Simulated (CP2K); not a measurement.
# C2H3AlF2 (SMILES C=[CH][Al]([F])[F]): GFN1-xTB

What is the energy change on altering one bond length of C2H3AlF2 at GFN1-xTB? 

The calculation is run with CP2K 2026.2.

3 further runs of the same task are left out: 3 set aside as unsound or not needed. Runs told in other sessions of the task aren't counted.

## Step 1: Starting point

C2H3AlF2 has 8 atoms, charge 0, and is taken as a singlet. As SMILES, `C=[CH][Al]([F])[F]`. Geometry: relaxed at PBE0-D4/def2-TZVP.

Bond lengths: C1–C2 1.335 Å, C2–Al3 1.916 Å, Al3–F4 1.642 Å, Al3–F5 1.643 Å, C1–H6 1.087 Å, C1–H7 1.088 Å, C2–H8 1.089 Å. Angles: C1–C2–Al3 120.5°, C2–Al3–F4 122.8°, C2–Al3–F5 119.7°, F4–Al3–F5 117.5°, C1–C2–H8 117.7°, Al3–C2–H8 121.8°, C2–C1–H6 122.1°, C2–C1–H7 122.3°, H6–C1–H7 115.6°.

## Step 2: The energy at GFN1-xTB

File molecule.xyz:

```xyz
8

C      0.445300     0.001300     1.323800
C     -0.228200    -0.569400     0.322600
Al    -0.280600     0.251400    -1.407900
F     -1.090500    -0.401900    -2.677800
F      0.509600     1.669800    -1.660300
H      0.981300     0.938700     1.198400
H      0.494600    -0.438800     2.317600
H     -0.739400    -1.508200     0.528100
```

File job.inp:

```
&GLOBAL
  PROJECT_NAME job
  RUN_TYPE ENERGY
  PRINT_LEVEL MEDIUM
&END GLOBAL

&FORCE_EVAL
  METHOD Quickstep
  &DFT
    CHARGE 0
    MULTIPLICITY 1
    ! Quickstep
    &QS
      METHOD XTB
      EPS_DEFAULT 1.0E-10
      &XTB
        GFN_TYPE 1
        CHECK_ATOMIC_CHARGES F
      &END XTB
    &END QS
    &POISSON
      PERIODIC NONE
      POISSON_SOLVER ANALYTIC
    &END POISSON
    &SCF
      SCF_GUESS ATOMIC
      EPS_SCF 1.0E-06
      MAX_SCF 150
      ADDED_MOS 8
      &DIAGONALIZATION
        ALGORITHM STANDARD
      &END DIAGONALIZATION
      &MIXING
        METHOD BROYDEN_MIXING
        ALPHA 0.2
        NBUFFER 8
      &END MIXING
      &SMEAR ON
        METHOD FERMI_DIRAC
        ELECTRONIC_TEMPERATURE [K] 300
      &END SMEAR
    &END SCF
    ! extra output
    &PRINT
      &MOMENTS
        PERIODIC F
        REFERENCE COM
        MAX_MOMENT 1
      &END MOMENTS
      &MO ON
        ENERGIES T
        OCCUPATION_NUMBERS T
        NDIGITS 6
        &EACH
          QS_SCF 0
        &END EACH
        ADD_LAST NUMERIC
      &END MO
      &HIRSHFELD OFF
      &END HIRSHFELD
    &END PRINT
  &END DFT
  ! structure
  &SUBSYS
    ! vacuum box
    &CELL
      ABC [angstrom] 14.1 15.2 17
      PERIODIC NONE
    &END CELL
    &TOPOLOGY
      COORD_FILE_NAME molecule.xyz
      COORD_FILE_FORMAT XYZ
      &CENTER_COORDINATES
      &END CENTER_COORDINATES
    &END TOPOLOGY
  &END SUBSYS
&END FORCE_EVAL
```

Command:

```bash
$ OMP_NUM_THREADS=1 cp2k.psmp -i job.inp -o job.out
```

Standard output:

```text
CP2K| version string:                                       CP2K version 2026.2
[...]
 GLOBAL| Method name                                                        CP2K
[...]
 GLOBAL| Run type                                                         ENERGY
[...]
                             - Atoms:                                          8
[...]
                             - Spherical basis functions:                     31
[...]
 Number of electrons:                                                         28
[...]
     1 NoMix/Diag. 0.20E+00    0.0     0.77746011       -17.3830823262 -1.74E+01
[...]
    70 Broy./Diag. 0.20E+00    0.0     0.00000100       -17.5047000355  1.86E-07
  *** SCF run converged in    70 steps ***
[...]
  Fermi energy:                                                -0.32151856879021
[...]
 TB_DIPOLE| Moment [Debye]          0.30949973      -1.39777956       3.63051601
 TB_DIPOLE| Derivative [a.u.]       0.00000000       0.00000000       0.00000000
[...]
 ENERGY| Total FORCE_EVAL ( QS ) energy [hartree]            -17.504700035468723
[...]
```

Wall time 0.99 s (1 thread of Intel Xeon 6975P-C (Granite Rapids), shared host); peak memory 0.26 GiB.

## Step 3: The distorted shape

File molecule.xyz:

```xyz
8

C      0.177309    -0.467385     1.386498
C     -0.496191    -1.038085     0.385298
Al    -0.548591    -0.217285    -1.345202
F     -1.358491    -0.870585    -2.615102
F      0.241609     1.201115    -1.597602
H      0.981300     0.938700     1.198400
H      0.226609    -0.907485     2.380298
H     -1.007391    -1.976885     0.590798
```

File gas.inp:

```
&GLOBAL
   PROJECT gas
   RUN_TYPE ENERGY
   PRINT_LEVEL MEDIUM
&END GLOBAL

&FORCE_EVAL
   METHOD QUICKSTEP
   &DFT
      &QS
         METHOD XTB
         EPS_DEFAULT 1.0E-10
         &XTB
            GFN_TYPE 1
            CHECK_ATOMIC_CHARGES F
         &END XTB
      &END QS
      &POISSON
         PERIODIC NONE
         POISSON_SOLVER ANALYTIC
      &END POISSON
      &SCF
         SCF_GUESS ATOMIC
         EPS_SCF 1.0E-06
         MAX_SCF 150
         ADDED_MOS 8
         &DIAGONALIZATION
            ALGORITHM STANDARD
         &END DIAGONALIZATION
         &MIXING
            METHOD BROYDEN_MIXING
            ALPHA 0.2
            NBUFFER 8
         &END MIXING
         &SMEAR ON
            METHOD FERMI_DIRAC
            ELECTRONIC_TEMPERATURE [K] 300
         &END SMEAR
      &END SCF
      &PRINT
         &MOMENTS
            PERIODIC F
            REFERENCE COM
            MAX_MOMENT 1
         &END MOMENTS
         &MO ON
            ENERGIES T
            OCCUPATION_NUMBERS T
            NDIGITS 6
            &EACH
               QS_SCF 0
            &END EACH
            ADD_LAST NUMERIC
         &END MO
         &HIRSHFELD OFF
         &END HIRSHFELD
      &END PRINT
   &END DFT
   &SUBSYS
      &CELL
         ABC 14.3 15.2 17
         PERIODIC NONE
      &END CELL
      &TOPOLOGY
         COORD_FILE_NAME molecule.xyz
         COORD_FILE_FORMAT XYZ
         &CENTER_COORDINATES
         &END CENTER_COORDINATES
      &END TOPOLOGY
   &END SUBSYS
&END FORCE_EVAL
```

Command:

```bash
$ OMP_NUM_THREADS=1 cp2k.psmp gas.inp > gas.out
```

Standard output:

```text
CP2K| version string:                                       CP2K version 2026.2
[...]
 GLOBAL| Method name                                                        CP2K
[...]
 GLOBAL| Run type                                                         ENERGY
[...]
                             - Atoms:                                          8
[...]
                             - Spherical basis functions:                     31
[...]
 Number of electrons:                                                         28
[...]
     1 NoMix/Diag. 0.20E+00    0.0     0.75084172       -17.3108496993 -1.73E+01
[...]
    47 Broy./Diag. 0.20E+00    0.0     0.00000061       -17.4328658410 -6.27E-08
  *** SCF run converged in    47 steps ***
[...]
  Fermi energy:                                                -0.32270918275958
[...]
 TB_DIPOLE| Moment [Debye]          0.29322431      -1.50392514       3.78272947
 TB_DIPOLE| Derivative [a.u.]       0.00000000       0.00000000       0.00000000
[...]
 ENERGY| Total FORCE_EVAL ( QS ) energy [hartree]            -17.432865840995778
[...]
```

It took 0.94 s on 1 thread of Intel Xeon 6975P-C (Granite Rapids), shared host; peak memory 0.26 GiB.

## Step 4: What came out

At GFN1-xTB:

```
                                                         quantity         value
                                        first shape: total energy  -17.50470 Eh
           first shape: dipole moment (from atomic charges alone)        3.90 D
                                         first shape: HOMO energy     -12.65 eV
                                         first shape: LUMO energy      -7.85 eV
                                       first shape: HOMO–LUMO gap       4.80 eV
                                   first shape: dispersion energy  -5.27 kJ/mol
                                    distorted shape: total energy  -17.43287 Eh
       distorted shape: dipole moment (from atomic charges alone)        4.08 D
                                     distorted shape: HOMO energy     -12.54 eV
                                     distorted shape: LUMO energy      -7.88 eV
                                   distorted shape: HOMO–LUMO gap       4.65 eV
                               distorted shape: dispersion energy  -5.81 kJ/mol
energy change with the C1–H6 bond stretched from 1.087 to 1.631 Å      1.955 eV
```

In words: With the C1–H6 bond stretched from 1.087 to 1.631 Å the energy rises by 1.95 eV (45 kcal/mol). The first shape isn't relaxed at this level, so the change isn't measured from a minimum. The dipole (first shape) comes from point charges on the atoms alone, without atomic dipoles, so it is partial. The dipole (distorted shape) comes from point charges on the atoms alone, without atomic dipoles, so it is partial.
